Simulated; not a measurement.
# K3ErC2: what a guessed cell relaxes into, part 3 of 3

Aim: relax a trial structure of K3ErC2 and see where it ends.

DFT PBE, scalar-relativistic, plane waves, PAW; 4f electrons in the core of a trivalent norm-conserving potential.

**4. Final relaxation**

The end of the coarse run is made exact in the group found at a tolerance of 0.06 Å and reduced to its primitive cell.

input.yaml reads:

```yaml
crystal:
  lattice:
    - [4.5754387383, 0.0, 0.0]
    - [0.0, 4.5754387383, 0.0]
    - [0.0, 0.0, 11.7109838781]
  atoms:
    - { symbol: K, position: [0.5, 0.5, 0.5] }
    - { symbol: K, position: [0.0, 0.0, 0.8424062839] }
    - { symbol: K, position: [0.0, 0.0, 0.1575937161] }
    - { symbol: Er, position: [0.0, 0.0, 0.5] }
    - { symbol: C, position: [0.5, 0.0, 0.0] }
    - { symbol: C, position: [0.0, 0.5, 0.0] }
basis:
  ecutwfc: 770
kpoints:
  mp_grid: { grid: [8, 8, 4] }
hamiltonian:
  xc: pbe
  pseudopotentials:
    kind: paw
    paw: { Er: "pseudopotentials/pbe/nc/lanthanide_3plus/Er.nc.paw" }
scf:
  occupations: { method: gaussian, width: 0.1 }
output:
  forces: true
  stress: true
  eigenvalues: true
relax:
  adjacent_minimum: "off"
  f_tol: 0.01
  max_steps: 80
  cell: { stress_tol: 0.05 }
```

Run with:

```sh
> dft run input.yaml --threads 1 --pin off --max-ram 2560MiB --backend cpu --events-out ev --progress --plain --runs-dir out
```

What it wrote:

```text
Warning: RAYON_NUM_THREADS=1 ignored (pool sized by the plan → 1); use --threads N
Er: read from a norm-conserving record beside PAW files; such a site has no one-centre terms, and under a hybrid no exact exchange with its core (scaled_semilocal), whatever hamiltonian.pseudopotentials.frozen_core_exchange says
Engine: dft, x86_64-unknown-linux-gnu
Pseudopotentials: kind: paw
Pseudopotential: K, paw, valence charge 9, recommended cutoff 420 eV (normal), K.paw
Pseudopotential: Er, nc, valence charge 11, recommended cutoff 761.918815 eV (normal), <dir>
Pseudopotential: C, paw, valence charge 4, recommended cutoff 420 eV (normal), C.paw
Functional definition: PBE
  parameter kappa = 0.804
  parameter beta = 0.06672455060314922
  exchange = pbe_x(kappa = kappa, mu = beta*pi^2/3)
  correlation = pbe_c(beta = beta)
Crystal: 6 atoms, lattice volume = 245.165 Å³
Basis set: ecut = 770 eV, 11913 PW (Γ), exchange–correlation on 90×90×216 points (8 copies of the dense FFT grid, shifted against one another)
Bands: 29, of which v1, the nominal top of the filled ones, is band 23 counted from 1 (22 counted from 0)
Symmetry: 16 space group operations
Space group: P4/mmm (ITA 123), of the structure as read, at distance tolerance 6.3e-5 Å
k-points: 45 of 256
Non-local potential: K, projectors of the file, l = 0: 3, l = 1: 2, l = 2: 2
Non-local potential: Er, projectors of the file, l = 0: 2, l = 1: 2, l = 2: 2, l = 3: 1
Non-local potential: C, projectors of the file, l = 0: 2, l = 1: 2, l = 2: 1
PAW form: soft (Blöchl's): semilocal exchange-correlation on the pseudo side does not see the compensation charge
PAW one-centre angular grid: K, 110 points (default); XC on 64 Gauss nodes
PAW one-centre angular grid: C, 110 points (default); XC on 64 Gauss nodes
Initial density: superposition of atomic densities (chi_scale 0.1, normalization cell, long waves 74 % of neutral atoms (reshape's long-wave potential 1.74 eV rms, cloud 2.79 Å wide))
Initial wavefunctions: pseudopotential atomic-orbital guess
Functional: x = pbe(κ = 0.804, μ = 0.2195149727645171), c = pbe(β = 0.06672455060314922)
SCF iter   1: F=—  HF=-6332.252856 eV  |F-HF|=—  |Δ(HF+E_count)|=         —  Δρ=7.53e-2  dr2=1.40e2  ethr=3.10e-3  ⟨swp⟩=6.5  Hψ=5609  notcnv=0
preconditioner: auto → Kerker (q_TF=auto, 2.064 Å⁻¹)  [metal: Δε(μ)=0.006 eV  Ē_g=3.292 eV  σ=0.100 eV  W_gap=0.03  n_scr=38 (ndim 8)  ℏωp=8.9 eV  f_vac=0.007  D(μ)=10.52/eV (n_scr^D=78)]
SCF iter   2: F=—  HF=-6329.333172 eV  |F-HF|=—  |Δ(HF+E_count)|=    2.92e0  Δρ=2.93e-2  dr2=1.53e1  ethr=3.10e-3  ⟨swp⟩=3.1  Hψ=2448  notcnv=0  defer=10
SCF iter   3: F=—  HF=-6328.781241 eV  |F-HF|=—  |Δ(HF+E_count)|=   5.52e-1  Δρ=1.37e-2  dr2=9.52e-1  ethr=3.10e-3  ⟨swp⟩=3.0  Hψ=2017  notcnv=0  defer=3
SCF iter   4: F=—  HF=-6328.594963 eV  |F-HF|=—  |Δ(HF+E_count)|=   1.86e-1  Δρ=1.14e-2  dr2=1.67e0  ethr=2.07e-3  ⟨swp⟩=3.0  Hψ=1841  notcnv=0  defer=3
SCF iter   5: F=—  HF=-6328.543555 eV  |F-HF|=—  |Δ(HF+E_count)|=   5.14e-2  Δρ=8.36e-3  dr2=1.45e0  ethr=2.07e-3  ⟨swp⟩=3.0  Hψ=1853  notcnv=0  defer=3
SCF iter   6: F=—  HF=-6328.531126 eV  |F-HF|=—  |Δ(HF+E_count)|=   1.24e-2  Δρ=1.46e-3  dr2=8.92e-3  ethr=2.07e-3  ⟨swp⟩=1.0  Hψ=1633  notcnv=0  defer=2
SCF iter   7: F=—  HF=-6328.532713 eV  |F-HF|=—  |Δ(HF+E_count)|=   1.59e-3  Δρ=1.26e-3  dr2=5.12e-3  ethr=1.94e-5  ⟨swp⟩=2.1  Hψ=1554  notcnv=0  defer=2
SCF iter   8: F=—  HF=-6328.533506 eV  |F-HF|=—  |Δ(HF+E_count)|=   7.93e-4  Δρ=8.30e-4  dr2=2.48e-3  ethr=1.11e-5  ⟨swp⟩=2.0  Hψ=1425  notcnv=0  defer=2
SCF iter   9: F=—  HF=-6328.533584 eV  |F-HF|=—  |Δ(HF+E_count)|=   7.87e-5  Δρ=3.45e-4  dr2=2.94e-3  ethr=5.40e-6  ⟨swp⟩=2.0  Hψ=1427  notcnv=0  defer=2
SCF iter  10: F=—  HF=-6328.533500 eV  |F-HF|=—  |Δ(HF+E_count)|=   8.40e-5  Δρ=2.90e-4  dr2=1.36e-3  ethr=5.40e-6  ⟨swp⟩=2.0  Hψ=1442  notcnv=0  defer=2
SCF iter  11: F=—  HF=-6328.533490 eV  |F-HF|=—  |Δ(HF+E_count)|=   1.07e-5  Δρ=1.69e-4  dr2=3.67e-4  ethr=2.95e-6  ⟨swp⟩=1.0  Hψ=1311  notcnv=0  defer=2
SCF iter  12: F=—  HF=-6328.533485 eV  |F-HF|=—  |Δ(HF+E_count)|=   4.76e-6  Δρ=4.29e-5  dr2=1.97e-5  ethr=7.98e-7  ⟨swp⟩=1.0  Hψ=1303  notcnv=0  defer=2
SCF iter  13: F=—  HF=-6328.533521 eV  |F-HF|=—  |Δ(HF+E_count)|=   3.61e-5  Δρ=7.07e-6  dr2=4.49e-7  ethr=4.29e-8  ⟨swp⟩=1.1  Hψ=1311  notcnv=0
SCF iter  14: F=-6328.533521 eV  HF=-6328.533521 eV  |F-HF|=5.87e-8  |Δ(HF+E_count)|=   7.56e-8  Δρ=2.36e-6  dr2=9.15e-8  ethr=2.17e-10  ⟨swp⟩=7.2  Hψ=6250  notcnv=0
SCF 1 converged in 14 iterations: F = -6328.533521 eV  dr2 = 9.15e-8
relax step   1: F+E_penalty+E_count = -6328.53352087 eV  Δ(F+E_penalty+E_count) = +0.000e0 eV  max|allowed force component| = 3.964e-2 eV/Å  Δτ_max = 0.0000 Å  P = -0.035 GPa  Ω = 245.165 Å³  (14 SCF iters, dr2 threshold 1.00e-7 eV, accepted)
Crystal: 6 atoms, lattice volume = 245.876 Å³
Basis set: ecut = 770 eV, 11985 PW (Γ), exchange–correlation on 90×90×216 points (8 copies of the dense FFT grid, shifted against one another)
Initial density: handed on by an earlier stage of this run
Initial wavefunctions: those handed on with the density
iter 1 solved again at ethr=2.04e-4 eV; its pass at ethr=3.10e-3 eV (dr2=9.40e-2 eV) is discarded
SCF iter   1: F=—  HF=-6328.542363 eV  |F-HF|=—  |Δ(HF+E_count)|=         —  Δρ=2.19e-3  dr2=9.43e-2  ethr=2.04e-4  ⟨swp⟩=1.1  Hψ=6877  notcnv=0
preconditioner: auto → LDOS  [metal: Δε(μ)=0.001 eV  Ē_g=3.464 eV  σ=0.100 eV  W_gap=0.01  n_scr=38 (ndim 8)  ℏωp=8.9 eV  f_vac=0.119  D(μ)=18.18/eV (n_scr^D=200)  β→1.0]
SCF iter   2: F=—  HF=-6328.541180 eV  |F-HF|=—  |Δ(HF+E_count)|=   1.18e-3  Δρ=6.30e-4  dr2=6.09e-3  ethr=2.04e-4  ⟨swp⟩=1.0  Hψ=1305  notcnv=0
SCF iter   3: F=—  HF=-6328.540964 eV  |F-HF|=—  |Δ(HF+E_count)|=   2.15e-4  Δρ=4.04e-4  dr2=1.43e-3  ethr=1.32e-5  ⟨swp⟩=2.0  Hψ=1618  notcnv=0
SCF iter   4: F=—  HF=-6328.540919 eV  |F-HF|=—  |Δ(HF+E_count)|=   4.54e-5  Δρ=1.65e-4  dr2=1.61e-4  ethr=3.11e-6  ⟨swp⟩=1.6  Hψ=1541  notcnv=0
SCF iter   5: F=—  HF=-6328.540962 eV  |F-HF|=—  |Δ(HF+E_count)|=   4.35e-5  Δρ=6.83e-5  dr2=2.24e-5  ethr=3.51e-7  ⟨swp⟩=2.0  Hψ=1879  notcnv=0
SCF iter   6: F=—  HF=-6328.540960 eV  |F-HF|=—  |Δ(HF+E_count)|=   2.49e-6  Δρ=2.68e-5  dr2=3.64e-6  ethr=4.86e-8  ⟨swp⟩=2.0  Hψ=1632  notcnv=0
SCF iter   7: F=—  HF=-6328.540961 eV  |F-HF|=—  |Δ(HF+E_count)|=   8.14e-7  Δρ=1.68e-5  dr2=1.16e-6  ethr=7.91e-9  ⟨swp⟩=2.0  Hψ=1522  notcnv=0
SCF iter   8: F=—  HF=-6328.540961 eV  |F-HF|=—  |Δ(HF+E_count)|=   1.80e-7  Δρ=9.34e-6  dr2=1.07e-6  ethr=2.52e-9  ⟨swp⟩=2.2  Hψ=2126  notcnv=0
SCF iter   9: F=-6328.540961 eV  HF=-6328.540961 eV  |F-HF|=6.17e-8  |Δ(HF+E_count)|=   1.49e-8  Δρ=3.82e-6  dr2=8.36e-8  ethr=6.06e-10  ⟨swp⟩=4.6  Hψ=5419  notcnv=0
SCF 2 converged in 9 iterations: F = -6328.540961 eV  dr2 = 8.36e-8
relax step   2: F+E_penalty+E_count = -6328.54096075 eV  Δ(F+E_penalty+E_count) = -7.440e-3 eV  max|allowed force component| = 1.777e-2 eV/Å  Δτ_max = 0.0236 Å  P = +0.019 GPa  Ω = 245.876 Å³  energy of the carried Pulay correction = -4.279e-6 eV  (9 SCF iters, dr2 threshold 2.79e-7 eV, accepted)
Crystal: 6 atoms, lattice volume = 246.044 Å³
Basis set: ecut = 770 eV, 11931 PW (Γ), exchange–correlation on 90×90×216 points (8 copies of the dense FFT grid, shifted against one another)
SCF iter   1: F=—  HF=-6328.591318 eV  |F-HF|=—  |Δ(HF+E_count)|=         —  Δρ=1.02e-2  dr2=2.91e0  ethr=3.10e-3  ⟨swp⟩=8.5  Hψ=5479  notcnv=0
preconditioner: auto → LDOS  [metal: Δε(μ)=0.010 eV  Ē_g=3.396 eV  σ=0.100 eV  W_gap=0.06  n_scr=38 (ndim 8)  ℏωp=8.9 eV  f_vac=0.125  D(μ)=14.64/eV (n_scr^D=152)  β→1.0]
SCF iter   2: F=—  HF=-6328.551695 eV  |F-HF|=—  |Δ(HF+E_count)|=   3.96e-2  Δρ=3.68e-3  dr2=3.80e-1  ethr=3.10e-3  ⟨swp⟩=1.0  Hψ=1665  notcnv=0
SCF iter   3: F=—  HF=-6328.551286 eV  |F-HF|=—  |Δ(HF+E_count)|=   4.08e-4  Δρ=1.34e-3  dr2=4.29e-2  ethr=8.26e-4  ⟨swp⟩=1.1  Hψ=1310  notcnv=0
SCF iter   4: F=—  HF=-6328.550870 eV  |F-HF|=—  |Δ(HF+E_count)|=   4.17e-4  Δρ=3.20e-4  dr2=2.19e-3  ethr=9.33e-5  ⟨swp⟩=1.0  Hψ=1305  notcnv=0
SCF iter   5: F=—  HF=-6328.550924 eV  |F-HF|=—  |Δ(HF+E_count)|=   5.43e-5  Δρ=1.24e-4  dr2=2.03e-4  ethr=4.77e-6  ⟨swp⟩=1.0  Hψ=1305  notcnv=0
SCF iter   6: F=—  HF=-6328.550960 eV  |F-HF|=—  |Δ(HF+E_count)|=   3.60e-5  Δρ=5.20e-5  dr2=1.80e-5  ethr=4.40e-7  ⟨swp⟩=1.0  Hψ=1306  notcnv=0
SCF iter   7: F=—  HF=-6328.550959 eV  |F-HF|=—  |Δ(HF+E_count)|=   7.28e-7  Δρ=3.32e-5  dr2=1.32e-5  ethr=3.92e-8  ⟨swp⟩=2.0  Hψ=1884  notcnv=0
SCF iter   8: F=—  HF=-6328.550960 eV  |F-HF|=—  |Δ(HF+E_count)|=   7.74e-7  Δρ=2.78e-5  dr2=5.70e-6  ethr=2.87e-8  ⟨swp⟩=1.0  Hψ=1307  notcnv=0
SCF iter   9: F=—  HF=-6328.550960 eV  |F-HF|=—  |Δ(HF+E_count)|=   1.88e-7  Δρ=1.81e-5  dr2=2.67e-6  ethr=1.24e-8  ⟨swp⟩=1.0  Hψ=1305  notcnv=0
SCF iter  10: F=—  HF=-6328.550960 eV  |F-HF|=—  |Δ(HF+E_count)|=   3.09e-8  Δρ=7.31e-6  dr2=5.32e-7  ethr=5.80e-9  ⟨swp⟩=1.9  Hψ=1382  notcnv=0
SCF iter  11: F=-6328.550960 eV  HF=-6328.550960 eV  |F-HF|=1.35e-8  |Δ(HF+E_count)|=   8.86e-9  Δρ=3.29e-6  dr2=3.48e-8  ethr=5.30e-10  ⟨swp⟩=5.6  Hψ=5204  notcnv=0
SCF 3 converged in 11 iterations: F = -6328.550960 eV  dr2 = 3.48e-8
relax step   3: F+E_penalty+E_count = -6328.55095973 eV  Δ(F+E_penalty+E_count) = -9.999e-3 eV  max|allowed force component| = 3.969e-2 eV/Å  Δτ_max = 0.0113 Å  P = +0.050 GPa  Ω = 246.044 Å³  energy of the carried Pulay correction = -5.290e-6 eV  (11 SCF iters, dr2 threshold 2.44e-7 eV, accepted)
Crystal: 6 atoms, lattice volume = 245.667 Å³
Basis set: ecut = 770 eV, 11915 PW (Γ), exchange–correlation on 90×90×216 points (8 copies of the dense FFT grid, shifted against one another)
SCF iter   1: F=—  HF=-6328.591143 eV  |F-HF|=—  |Δ(HF+E_count)|=         —  Δρ=9.76e-3  dr2=2.54e0  ethr=3.10e-3  ⟨swp⟩=9.0  Hψ=5044  notcnv=0
preconditioner: auto → LDOS  [metal: Δε(μ)=0.007 eV  Ē_g=3.404 eV  σ=0.100 eV  W_gap=0.04  n_scr=40 (ndim 8)  ℏωp=8.9 eV  f_vac=0.126  D(μ)=14.79/eV (n_scr^D=168)  β→1.0]
SCF iter   2: F=—  HF=-6328.553725 eV  |F-HF|=—  |Δ(HF+E_count)|=   3.74e-2  Δρ=3.15e-3  dr2=2.82e-1  ethr=3.10e-3  ⟨swp⟩=1.0  Hψ=1665  notcnv=0
SCF iter   3: F=—  HF=-6328.553350 eV  |F-HF|=—  |Δ(HF+E_count)|=   3.75e-4  Δρ=1.34e-3  dr2=2.84e-2  ethr=6.14e-4  ⟨swp⟩=1.5  Hψ=1333  notcnv=0
SCF iter   4: F=—  HF=-6328.552570 eV  |F-HF|=—  |Δ(HF+E_count)|=   7.80e-4  Δρ=4.91e-4  dr2=3.27e-3  ethr=6.17e-5  ⟨swp⟩=1.9  Hψ=1522  notcnv=0
SCF iter   5: F=—  HF=-6328.552595 eV  |F-HF|=—  |Δ(HF+E_count)|=   2.56e-5  Δρ=1.58e-4  dr2=6.03e-4  ethr=7.12e-6  ⟨swp⟩=1.7  Hψ=1425  notcnv=0
SCF iter   6: F=—  HF=-6328.552597 eV  |F-HF|=—  |Δ(HF+E_count)|=   1.41e-6  Δρ=4.98e-5  dr2=1.90e-5  ethr=1.31e-6  ⟨swp⟩=1.4  Hψ=1327  notcnv=0
SCF iter   7: F=—  HF=-6328.552620 eV  |F-HF|=—  |Δ(HF+E_count)|=   2.28e-5  Δρ=4.12e-5  dr2=1.03e-5  ethr=4.12e-8  ⟨swp⟩=2.0  Hψ=2313  notcnv=0
SCF iter   8: F=—  HF=-6328.552619 eV  |F-HF|=—  |Δ(HF+E_count)|=   5.89e-7  Δρ=3.01e-5  dr2=5.76e-6  ethr=2.25e-8  ⟨swp⟩=1.2  Hψ=1318  notcnv=0
SCF iter   9: F=—  HF=-6328.552619 eV  |F-HF|=—  |Δ(HF+E_count)|=   2.93e-7  Δρ=2.28e-5  dr2=2.95e-6  ethr=1.25e-8  ⟨swp⟩=1.0  Hψ=1305  notcnv=0
SCF iter  10: F=—  HF=-6328.552619 eV  |F-HF|=—  |Δ(HF+E_count)|=   4.64e-8  Δρ=8.27e-6  dr2=5.47e-7  ethr=6.42e-9  ⟨swp⟩=2.0  Hψ=1521  notcnv=0
SCF iter  11: F=-6328.552619 eV  HF=-6328.552619 eV  |F-HF|=5.10e-8  |Δ(HF+E_count)|=   2.21e-8  Δρ=2.61e-6  dr2=6.91e-8  ethr=2.14e-10  ⟨swp⟩=4.4  Hψ=6236  notcnv=0
SCF 4 converged in 11 iterations: F = -6328.552619 eV  dr2 = 6.91e-8
relax step   4: F+E_penalty+E_count = -6328.55261872 eV  Δ(F+E_penalty+E_count) = -1.659e-3 eV  max|allowed force component| = 3.182e-3 eV/Å  Δτ_max = 0.0159 Å  P = +0.000 GPa  Ω = 245.667 Å³  energy of the carried Pulay correction = -3.027e-6 eV  (11 SCF iters, dr2 threshold 9.85e-8 eV, accepted)
Basis set: ecut = 770 eV, 11915 PW (Γ), exchange–correlation on 90×90×240 points (8 copies of the dense FFT grid, shifted against one another)
Initial wavefunctions: pseudopotential atomic-orbital guess (no wavefunctions were taken with the density)
iter 1 solved again at ethr=2.30e-5 eV; its pass at ethr=3.10e-3 eV (dr2=1.06e-2 eV) is discarded
SCF iter   1: F=—  HF=-6328.552769 eV  |F-HF|=—  |Δ(HF+E_count)|=         —  Δρ=1.94e-5  dr2=2.26e-7  ethr=2.30e-5  ⟨swp⟩=2.6  Hψ=8329  notcnv=0
eigensolver tolerance schedule: the retry pair's looser diagonalisation over-reported the residual by 46889.22 of it (diagonalisation noise at an unbounded share of the residual, at the tolerance the schedule requests for it); recorded, not acted on — ethr = c·dr2/N_el stays at c = 1.0e-1
preconditioner: auto → LDOS  [metal: Δε(μ)=0.010 eV  Ē_g=3.498 eV  σ=0.100 eV  W_gap=0.06  n_scr=40 (ndim 8)  ℏωp=8.9 eV  f_vac=0.127  D(μ)=18.25/eV (n_scr^D=202)  β→1.0]
SCF iter   2: F=—  HF=-6328.552708 eV  |F-HF|=—  |Δ(HF+E_count)|=   6.14e-5  Δρ=2.94e-6  dr2=6.21e-8  ethr=4.91e-10  ⟨swp⟩=3.9  Hψ=3459  notcnv=0
SCF iter   3: F=—  HF=-6328.552708 eV  |F-HF|=—  |Δ(HF+E_count)|=   6.12e-9  Δρ=1.11e-6  dr2=3.07e-9  ethr=1.35e-10  ⟨swp⟩=1.1  Hψ=1308  notcnv=0
SCF iter   4: F=—  HF=-6328.552708 eV  |F-HF|=—  |Δ(HF+E_count)|=   1.27e-9  Δρ=6.87e-7  dr2=2.98e-9  ethr=6.67e-12  ⟨swp⟩=2.2  Hψ=2065  notcnv=0
SCF iter   5: F=—  HF=-6328.552708 eV  |F-HF|=—  |Δ(HF+E_count)|=  1.46e-10  Δρ=5.93e-7  dr2=1.01e-9  ethr=6.48e-12  ⟨swp⟩=2.0  Hψ=1575  notcnv=0
SCF iter   6: F=—  HF=-6328.552708 eV  |F-HF|=—  |Δ(HF+E_count)|=  9.09e-11  Δρ=2.48e-7  dr2=6.17e-10  ethr=2.20e-12  ⟨swp⟩=2.0  Hψ=1885  notcnv=0
SCF iter   7: F=-6328.552708 eV  HF=-6328.552708 eV  |F-HF|=2.00e-11  |Δ(HF+E_count)|=  2.00e-11  Δρ=9.51e-8  dr2=3.26e-11  ethr=1.00e-12  ⟨swp⟩=3.9  Hψ=5841  notcnv=0
SCF 5 converged in 7 iterations: F = -6328.552708 eV  dr2 = 3.26e-11
relax step   5: F+E_penalty+E_count = -6328.55270794 eV  Δ(F+E_penalty+E_count) = -8.922e-5 eV  max|allowed force component| = 3.032e-3 eV/Å  Δτ_max = 0.0000 Å  P = +0.001 GPa  Ω = 245.667 Å³  stress off target by 1.07e-2 GPa  SCF on the basis re-selected at this cell (its energy is not comparable with the rows above)  (7 SCF iters)
basis re-selected at this cell: Δ(F+E_penalty+E_count) = -8.922e-5 eV, ΔP = +0.001 GPa vs the last step (what re-selecting the basis moved, of the pressure what is left beyond the Pulay correction that the steps carried, after the strain that the cell walked since its last selection, with what the two solves' SCF thresholds leave and, on support functions, any second-order correction that the steps lacked; it is no measure of the basis error at this ecutwfc). The dense FFT grid was sized anew with the basis: this SCF ran on 45×45×120 points, the steps before it on 45×45×108, so part of this shift can come from that change (see relax.cell in the input reference). This SCF's stress stands 1.07e-2 GPa from its target on what of the cell is left free (relax.cell.stress_tol is 5.00e-2 GPa) and its largest allowed force component is 3.03e-3 eV/Å (relax.f_tol is 1.00e-2 eV/Å): within both
SCF converged after 7 iterations
Free energy (F): -6328.552708 eV
Harris-Foulkes:  -6328.552708 eV  (|F-HF|=2.00e-11)
Internal energy: -6328.461465 eV  (E = F + TS)
E sigma→0 (E₀):  -6328.507087 eV
Entropy (-TS):   -0.091243 eV (-15.207 meV/atom)
Fermi energy:    2.591095 eV
--- Per-component energies (eV) ---
  E_band       = -621.226170
  E_kinetic    = 1211.067383
  E_local      = -3424.694296  (includes V_loc(G=0)·N_el)
  E_nonlocal   = 90.668768
  E_hartree    = 1200.206022
  E_xc         = -801.587118
  E_vxc        = -803.011688  (∫ρ·V_xc dr)
  E_paw        = -2540.561901  (= ΣΔE_a)
  E_vpaw       = -95.668411  (= ΣTr[D̂ρ^β])
  E_aug_tail   = -0.000001  (compensation charges beyond the density's cutoff)
  E_ewald      = -2063.560321
  E_smearing   = -0.091243  (= −TS)
  E_closure    = -0.000000  (closes the sum)
  Σ components = -6328.552708   (vs F -6328.552708, Δ=0.00e0)
--- Forces (eV/Å), atoms counted from 1 ---
  atom   1  K     -0.00000000    -0.00000000     0.00000000
  atom   2  K      0.00000000     0.00000000     0.00303170
  atom   3  K     -0.00000000     0.00000000    -0.00303170
  atom   4  Er    -0.00000000    -0.00000000     0.00000000
  atom   5  C      0.00000000    -0.00000000     0.00000000
  atom   6  C      0.00000000    -0.00000000     0.00000000
  max |Σ_I F_I| component: 4.34e-19 eV/Å
--- Stress (GPa, compression-positive) ---
       -0.003498       0.000000      -0.000000
        0.000000      -0.003498      -0.000000
       -0.000000      -0.000000       0.010706
  P = ⅓ Tr σ = 0.0012 GPa (0.012 kbar)
--- Band table (eV; the first three rows and the last of 45) ---
  k-point 0: bands = ["-50.0154", "-28.8634", "-27.5156", "-27.5056", "-23.8733", "-23.7454", "-23.7454", "-12.4457", "-12.4457", "-12.3352", "-11.1719", "-11.0116", "-11.0116", "-10.9882", "-10.9882", "-10.9780", "-6.1684", "-4.7876", "-0.5824", "1.3967", "1.5910", "1.9436", "1.9436", "2.6949", "2.7210", "2.8734", "3.2976", "3.7871", "3.7871"]
  k-point 1: bands = ["-50.0154", "-28.8634", "-27.5156", "-27.5056", "-23.8733", "-23.7454", "-23.7454", "-12.4457", "-12.4457", "-12.3353", "-11.1716", "-11.0116", "-11.0116", "-10.9882", "-10.9882", "-10.9783", "-6.1683", "-4.7876", "-0.5876", "1.4549", "1.5907", "1.9435", "1.9435", "2.4884", "2.8305", "2.8741", "3.2976", "3.7867", "3.7867"]
  k-point 2: bands = ["-50.0154", "-28.8634", "-27.5156", "-27.5056", "-23.8733", "-23.7454", "-23.7454", "-12.4457", "-12.4457", "-12.3353", "-11.1713", "-11.0116", "-11.0116", "-10.9882", "-10.9882", "-10.9786", "-6.1682", "-4.7876", "-0.5927", "1.5243", "1.5905", "1.9434", "1.9434", "2.3513", "2.8623", "2.8748", "3.2976", "3.7864", "3.7864"]
  k-point 44: bands = ["-50.0146", "-28.8581", "-27.5098", "-27.5001", "-23.8697", "-23.7682", "-23.7682", "-12.4982", "-12.4982", "-12.3218", "-11.1055", "-11.1034", "-11.1034", "-11.0513", "-11.0513", "-10.9608", "-5.4057", "-5.4057", "1.2030", "1.2660", "2.1828", "2.5214", "2.5214", "2.6419", "2.6419", "2.7903", "3.8009", "4.0237", "4.0237"]
--- Relaxed structure (4 steps of the walk, 4 accepted, 1 SCFs on fresh bases) ---
  F+E_penalty+E_count = -6328.55270794 eV   max|allowed force component| = 3.032e-3 eV/Å   (the final SCF, on the basis selected at the relaxed cell)
  cell:  # Å, volume = 245.6674 Å³
    - [4.483442190861292, 0.0, 0.0]
    - [0.0, 4.483442190861292, 0.0]
    - [0.0, 0.0, 12.221498409914185]
  atoms:
    - { symbol: K, position: [0.5, 0.5, 0.5000000000000001] }
    - { symbol: K, position: [2.8500328407777926e-36, 2.192332954444456e-36, 0.8440236150530559] }
    - { symbol: K, position: [1.0742431476777835e-35, 2.192332954444456e-36, 0.15597638494694427] }
    - { symbol: Er, position: [1.8634830112777877e-35, 2.192332954444456e-36, 0.5000000000000001] }
    - { symbol: C, position: [0.5, -4.384665908888913e-37, 4.937596744029931e-20] }
    - { symbol: C, position: [1.4688630794777858e-35, 0.5, 4.937596744029931e-20] }
```

It took 8.4 min on 1 thread of Intel Xeon at 2.50GHz (Skylake/Cascade Lake), shared host; peak memory 1 GiB.

Step by step:

| step | E - E(step 1) (eV/cell) | largest force component (eV/Å) | pressure (GPa) | volume (Å³) |
| --- | --- | --- | --- | --- |
| 1 | 0.0000 | 0.0396 | -0.03 | 245.17 |
| 2 | -0.0074 | 0.0178 | 0.02 | 245.88 |
| 3 | -0.0174 | 0.0397 | 0.05 | 246.04 |
| 4 | -0.0191 | 0.0032 | 0.00 | 245.67 |
| 5 | -0.0192 | 0.0030 | 0.00 | 245.67 |

Step 1 is the start. Step 5 repeats the geometry before it on a plane-wave basis chosen anew for that cell, so its energy need not be comparable with the rows above.

|  | before | after | change |
| --- | --- | --- | --- |
| a (Å) | 4.575 | 4.483 | -2.0 % |
| b (Å) | 4.575 | 4.483 | -2.0 % |
| c (Å) | 11.711 | 12.221 | +4.4 % |
| volume (Å³/atom) | 40.86 | 40.94 | +0.2 % |
| shortest distance (Å) | 2.939 | 2.943 | +0.1 % |
| space group (0.01 Å) | P4/mmm | P4/mmm | same |

Forces and stress were held to the start's 16 operations: a distortion of lower symmetry was not tested.

**5. Summary of results**

This closing draws on all 3 parts. Changes of volume or cell count from the first structure of part 1.

```
                              quantity                                                                       value
symmetry at the end (tolerance 0.05 Å)                                                space group P4/mmm (No. 123)
                     conventional cell  a = 4.483 Å, b = 4.483 Å, c = 12.221 Å, α = 90.00°, β = 90.00°, γ = 90.00°
                                volume                                                               40.94 Å³/atom
              energy over the elements                                                               +2.52 eV/atom
                       gap on the mesh                                                                none (metal)
```

The space group P4/mmm (No. 123) is kept, and the volume per atom grows by 31.6 % from the first guess. With a positive formation energy it can't be a ground state. No finished test with a distortion of lower symmetry is shown, so the end may be a saddle point. Spin-orbit coupling is left out for Er. The lanthanide's 4f electrons sit in the core of its potential, so it is trivalent by construction and shows no f bands or moments.

